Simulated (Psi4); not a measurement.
# Be3O3 ((BeO)3 ring): B3LYP/def2-SVP

Aim: the vertical ionisation energy of Be3O3 ((BeO)3 ring) at B3LYP/def2-SVP, from 2 runs. 

The results are computed with Psi4 1.11.

2 further runs of the same task are left out: 2 set aside as unsound or not needed.

### Step 1. The system as given

The species is Be3O3 (6 atoms), meant as a singlet with charge 0. Geometry: a GFN2-xTB relaxation, a rough one for these elements and not checked as a minimum.

Bond lengths: Be1–O2 1.427 Å, O2–Be3 1.427 Å, Be3–O4 1.427 Å, O4–Be5 1.427 Å, Be1–O6 1.427 Å, Be5–O6 1.427 Å. Angles: Be1–O2–Be3 105.8°, O2–Be1–O6 134.2°, O2–Be3–O4 134.2°, Be3–O4–Be5 105.7°, O4–Be5–O6 134.3°, Be1–O6–Be5 105.7°.

### Step 2. Energy and forces at B3LYP/def2-SVP

Contents of job.json:

```json
{
 "schema_name": "qcschema_input",
 "schema_version": 1,
 "molecule": {
  "schema_name": "qcschema_molecule",
  "schema_version": 2,
  "symbols": ["Be", "O", "Be", "O", "Be", "O"],
  "geometry": [-2.45962973, -0.30674034, 0.15080014, -1.2026784, -2.42181631, -0.95368808, 1.41908983, -1.79081786, -0.97606244, 2.84182684, 0.35541969, -0.175291, 1.04044541, 2.0954984, 0.82545127, -1.63903506, 2.06845642, 1.12877121],
  "molecular_charge": 0,
  "molecular_multiplicity": 1,
  "fix_symmetry": "c1",
  "fix_com": true,
  "fix_orientation": true
 },
 "driver": "gradient",
 "model": {
  "method": "b3lyp",
  "basis": "def2-SVP"
 },
 "keywords": {
  "puream": true,
  "e_convergence": 1e-09,
  "d_convergence": 1e-08,
  "scf_type": "pk",
  "dft_radial_points": 99,
  "dft_spherical_points": 590
 }
}
```

Started as:

```
$ psi4 --qcschema job.json -n 1 --memory 1600MB
```

stdout:

```text
Psi4 1.11 release

gradient() will perform analytic gradient computation.

   => Loading Basis Set <=

    Name: DEF2-SVP
    Role: ORBITAL
    Keyword: BASIS

         ---------------------------------------------------------
                                   SCF
                              RKS Reference
                        1 Threads,   1525 MiB Core
         ---------------------------------------------------------

  ==> Geometry <==

    Molecular point group: c1
    Full point group: C1

    Geometry (in Bohr), charge = 0, multiplicity = 1:

       Center              X                  Y                   Z               Mass
    ------------   -----------------  -----------------  -----------------  -----------------
         BE          -2.459629730000    -0.306740340000     0.150800140000     9.012183065000
         O           -1.202678400000    -2.421816310000    -0.953688080000    15.994914619570
         BE           1.419089830000    -1.790817860000    -0.976062440000     9.012183065000
         O            2.841826840000     0.355419690000    -0.175291000000    15.994914619570
         BE           1.040445410000     2.095498400000     0.825451270000     9.012183065000
         O           -1.639035060000     2.068456420000     1.128771210000    15.994914619570

  Running in c1 symmetry.

  Rotational constants: A =      0.21458  B =      0.21416  C =      0.10718 [cm^-1]
  Rotational constants: A =   6432.89927  B =   6420.29037  C =   3213.29461 [MHz]
  Nuclear repulsion =  138.932662949014713

  Charge       = 0
  Multiplicity = 1
  Electrons    = 36
  Nalpha       = 18
  Nbeta        = 18

  ==> Algorithm <==

  SCF Algorithm Type is PK.
  DIIS enabled.
  MOM disabled.
  Fractional occupation disabled.
  Guess Type is SAD.
  Energy threshold   = 1.00e-09
  Density threshold  = 1.00e-08
  Integral threshold = 1.00e-12

  ==> Primary Basis <==

  Basis Set: DEF2-SVP
    Blend: DEF2-SVP
    Number of shells: 33
    Number of basis functions: 69
    Number of Cartesian functions: 72
    Spherical Harmonics?: true
    Max angular momentum: 2

  ==> DFT Potential <==

   => LibXC <=

    Version 7.1.2

   => Composite Functional: B3LYP <=

    B3LYP Hyb-GGA Exchange-Correlation Functional

    Deriv               =              1
    GGA                 =           TRUE
    Meta                =          FALSE

    Exchange Hybrid     =           TRUE
    MP2 Hybrid          =          FALSE

   => Exchange Functionals <=

    0.0800   Slater exchange
    0.7200         Becke 88

   => Exact (HF) Exchange <=

    0.2000               HF

   => Correlation Functionals <=

    0.1900   Vosko, Wilk & Nusair (VWN5_RPA)
    0.8100   Lee, Yang & Parr

   => LibXC Density Thresholds  <==

    XC_HYB_GGA_XC_B3LYP:  1.00E-15

   => Molecular Quadrature <=

    Radial Scheme          =       TREUTLER
    Pruning Scheme         =           NONE
    Nuclear Scheme         =       TREUTLER

    Blocking Scheme        =         OCTREE
    BS radius alpha        =              1
    Pruning alpha          =              1
    Radial Points          =             99
    Spherical Points       =            590
    Total Points           =         330816
    Total Blocks           =           2461
    Max Points             =            256
    Max Functions          =             68
    Weights Tolerance      =       1.00E-15

  ==> Integral Setup <==

  Using in-core PK algorithm.
   Calculation information:
      Number of atoms:                   6
      Number of AO shells:              33
      Number of primitives:             69
      Number of atomic orbitals:        72
      Number of basis functions:        69

      Integral cutoff                 1.00e-12
      Number of threads:                 1

  Performing in-core PK
  Using 5834640 doubles for integral storage.
  We computed 152410 shell quartets total.
  Whereas there are 157641 unique shell quartets.

  ==> DiskJK: Disk-Based J/K Matrices <==

    J tasked:                  Yes
    K tasked:                  Yes
    wK tasked:                  No
    Memory [MiB]:              588
    Schwarz Cutoff:          1E-12

  Cached 100.0% of DFT collocation blocks in 0.543 [GiB].

  Minimum eigenvalue in the overlap matrix is 4.6704366345E-03.
  Reciprocal condition number of the overlap matrix is 7.6871738584E-04.
    Using symmetric orthogonalization.

  ==> Pre-Iterations <==

  SCF Guess: Superposition of Atomic Densities via on-the-fly atomic UHF (no occupation information).

   -------------------------
    Irrep   Nso     Nmo
   -------------------------
     A         69      69
   -------------------------
    Total      69      69
   -------------------------

  ==> Iterations <==

                        Total Energy        Delta E     RMS |[F,P]|

   @RKS iter SAD:  -268.84829135612802   -2.68848e+02   0.00000e+00
   @RKS iter   1:  -269.16573258728454   -3.17441e-01   2.11263e-02 ADIIS/DIIS
   @RKS iter   2:  -265.74332404635192    3.42241e+00   4.32915e-02 ADIIS/DIIS
   @RKS iter   3:  -269.97317607059426   -4.22985e+00   3.66344e-03 ADIIS/DIIS
   @RKS iter   4:  -269.99434865490099   -2.11726e-02   3.44351e-04 ADIIS/DIIS
   @RKS iter   5:  -269.99454908069652   -2.00426e-04   8.57192e-05 DIIS
   @RKS iter   6:  -269.99455734499440   -8.26430e-06   5.20639e-05 DIIS
   @RKS iter   7:  -269.99456223749428   -4.89250e-06   4.57812e-06 DIIS
   @RKS iter   8:  -269.99456227606157   -3.85673e-08   2.59771e-07 DIIS
   @RKS iter   9:  -269.99456227621403   -1.52454e-10   3.42997e-08 DIIS
   @RKS iter  10:  -269.99456227621397    5.68434e-14   4.03802e-08 DIIS
   @RKS iter  11:  -269.99456227621675   -2.78533e-12   4.53652e-09 DIIS
  Energy and wave function converged.

  ==> Post-Iterations <==

   Electrons on quadrature grid:
      Ntotal   =   35.9999989928 ; deviation = -1.007e-06

    Orbital Energies [Eh]
    ---------------------

    Doubly Occupied:

       1A    -19.089856     2A    -19.089824     3A    -19.089792
       4A     -4.038389     5A     -4.038033     6A     -4.037991
       7A     -0.930597     8A     -0.913038     9A     -0.912906
      10A     -0.413709    11A     -0.403020    12A     -0.402946
      13A     -0.400602    14A     -0.366100    15A     -0.311037
      16A     -0.310795    17A     -0.305788    18A     -0.305703

    Virtual:

      19A     -0.059569    20A     -0.020749    21A     -0.020531
      22A      0.057539    23A      0.058908    24A      0.059015
      25A      0.082001    26A      0.122525    27A      0.122548
      28A      0.152798    29A      0.152875    30A      0.156710
      31A      0.163052    32A      0.227011    33A      0.227248
      34A      0.235583    35A      0.235693    36A      0.247383
      37A      0.311800    38A      0.468019    39A      0.468364
      40A      0.555924    41A      0.556551    42A      0.687155
      43A      1.000588    44A      1.012681    45A      1.012833
      46A      1.150542    47A      1.150581    48A      1.164726
      49A      1.251195    50A      1.251276    51A      1.397475
      52A      1.472595    53A      1.472617    54A      1.559600
      55A      2.584344    56A      2.607558    57A      2.607781
      58A      2.608141    59A      2.608219    60A      2.616051
      61A      2.704547    62A      2.704631    63A      2.706059
      64A      2.789033    65A      2.789504    66A      2.841016
      67A      3.012354    68A      3.012612    69A      3.103500

    Final Occupation by Irrep:
              A
    DOCC [    18 ]
    NA   [    18 ]
    NB   [    18 ]

  @RKS Final Energy:  -269.99456227621675

   => Energetics <=

    Nuclear Repulsion Energy =            138.9326629490147127
    One-Electron Energy =                -646.9355047711827638
    Two-Electron Energy =                 266.0990653562213879
    DFT Exchange-Correlation Energy =     -28.0907858102700416
    Empirical Dispersion Energy =           0.0000000000000000
    VV10 Nonlocal Energy =                  0.0000000000000000
    Total Energy =                       -269.9945622762167545

Computation Completed

Properties will be evaluated at   0.000000,   0.000000,   0.000000 [a0]

Properties computed using the SCF density matrix

 Multipole Moments:

 ------------------------------------------------------------------------------------
     Multipole            Electronic (a.u.)      Nuclear  (a.u.)        Total (a.u.)
 ------------------------------------------------------------------------------------

 L = 1.  Multiply by 2.5417464519 to convert [e a0] to [Debye]
 Dipole X            :         -0.0008447            0.0005291           -0.0003156
 Dipole Y            :         -0.0120191            0.0082392           -0.0037799
 Dipole Z            :          0.0009002           -0.0009071           -0.0000069
 Magnitude           :                                                    0.0037931

 ------------------------------------------------------------------------------------

	total time  =         11 seconds =       0.18 minutes

         ------------------------------------------------------------
                                   SCF GRAD
         ------------------------------------------------------------

  ==> Geometry <==

    Molecular point group: c1
    Full point group: C1

    Geometry (in Bohr), charge = 0, multiplicity = 1:

       Center              X                  Y                   Z               Mass
    ------------   -----------------  -----------------  -----------------  -----------------
         BE          -2.459629730000    -0.306740340000     0.150800140000     9.012183065000
         O           -1.202678400000    -2.421816310000    -0.953688080000    15.994914619570
         BE           1.419089830000    -1.790817860000    -0.976062440000     9.012183065000
         O            2.841826840000     0.355419690000    -0.175291000000    15.994914619570
         BE           1.040445410000     2.095498400000     0.825451270000     9.012183065000
         O           -1.639035060000     2.068456420000     1.128771210000    15.994914619570

  Nuclear repulsion =  138.932662949014713

  ==> Basis Set <==

  Basis Set: DEF2-SVP
    Blend: DEF2-SVP
    Number of shells: 33
    Number of basis functions: 69
    Number of Cartesian functions: 72
    Spherical Harmonics?: true
    Max angular momentum: 2

  ==> DirectJKGrad: Integral-Direct SCF Gradients <==

    Gradient:                    1
    J tasked:                  Yes
    K tasked:                  Yes
    wK tasked:                  No
    Integrals threads:           1
    Schwarz Cutoff:          1E-12

  ==> DFT Potential <==

   => LibXC <=

    Version 7.1.2

   => Composite Functional: B3LYP <=

    B3LYP Hyb-GGA Exchange-Correlation Functional

    Deriv               =              1
    GGA                 =           TRUE
    Meta                =          FALSE

    Exchange Hybrid     =           TRUE
    MP2 Hybrid          =          FALSE

   => Exchange Functionals <=

    0.0800   Slater exchange
    0.7200         Becke 88

   => Exact (HF) Exchange <=

    0.2000               HF

   => Correlation Functionals <=

    0.1900   Vosko, Wilk & Nusair (VWN5_RPA)
    0.8100   Lee, Yang & Parr

   => LibXC Density Thresholds  <==

    XC_HYB_GGA_XC_B3LYP:  1.00E-15

   => Molecular Quadrature <=

    Radial Scheme          =       TREUTLER
    Pruning Scheme         =           NONE
    Nuclear Scheme         =       TREUTLER

    Blocking Scheme        =         OCTREE
    BS radius alpha        =              1
    Pruning alpha          =              1
    Radial Points          =             99
    Spherical Points       =            590
    Total Points           =         330816
    Total Blocks           =           2461
    Max Points             =            256
    Max Functions          =             68
    Weights Tolerance      =       1.00E-15

  -Total Gradient:
     Atom            X                  Y                   Z
    ------   -----------------  -----------------  -----------------
       1        0.001611710594     0.000373565194    -0.000018677786
       2        0.018775664842     0.037676092960     0.014791290909
       3       -0.000832838350     0.001154956708     0.000685290308
       4       -0.044039860343    -0.005659775214     0.002576277551
       5       -0.000850008243    -0.001433047210    -0.000506816765
       6        0.025338480630    -0.032106144924    -0.017525097490

	total time  =          3 seconds =       0.05 minutes

    Psi4 run time: 0:00:14.01
```

The result, in JSON:

```text
{
 "driver": "gradient",
 "model": {
  "method": "b3lyp",
  "basis": "def2-SVP"
 },
 "success": true,
 "return_result": [0.001611710594089516, 0.00037356519425800483, -1.867778588382843e-05, 0.018775664842065297, 0.037676092959641624, 0.01479129090914677, -0.0008328383497791941, 0.001154956707810434, 0.0006852903080418055, -0.04403986034286264, -0.005659775213593812, 0.0025762775508224763, -0.0008500082427390018, -0.0014330472099233355, -0.0005068167650203806, 0.02533848063022387, -0.03210614492441159, -0.01752509748964766],
 "properties": {
  "calcinfo_nbasis": 69,
  "calcinfo_nmo": 69,
  "calcinfo_nalpha": 18,
  "calcinfo_nbeta": 18,
  "calcinfo_natom": 6,
  "nuclear_repulsion_energy": 138.9326629490147,
  "return_energy": -269.99456227621675,
  "return_gradient": [0.001611710594089516, 0.00037356519425800483, -1.867778588382843e-05, 0.018775664842065297, 0.037676092959641624, 0.01479129090914677, -0.0008328383497791941, 0.001154956707810434, 0.0006852903080418055, -0.04403986034286264, -0.005659775213593812, 0.0025762775508224763, -0.0008500082427390018, -0.0014330472099233355, -0.0005068167650203806, 0.02533848063022387, -0.03210614492441159, -0.01752509748964766],
  "scf_one_electron_energy": -646.9355047711828,
  "scf_two_electron_energy": 266.0990653562214,
  "scf_xc_energy": -28.09078581027004,
  "scf_dipole_moment": [-0.00031558358084293747, -0.003779947379821652, -6.907293644151102e-06],
  "scf_total_energy": -269.99456227621675,
  "scf_total_gradient": [0.001611710594089516, 0.00037356519425800483, -1.867778588382843e-05, 0.018775664842065297, 0.037676092959641624, 0.01479129090914677, -0.0008328383497791941, 0.001154956707810434, 0.0006852903080418055, -0.04403986034286264, -0.005659775213593812, 0.0025762775508224763, -0.0008500082427390018, -0.0014330472099233355, -0.0005068167650203806, 0.02533848063022387, -0.03210614492441159, -0.01752509748964766],
  "scf_iterations": 11
 }
}
```

Wall time 16 s (1 thread of AMD EPYC 7R43 (Zen 3), shared host); peak memory 0.82 GiB.

(Continued in part 2 of 2.)
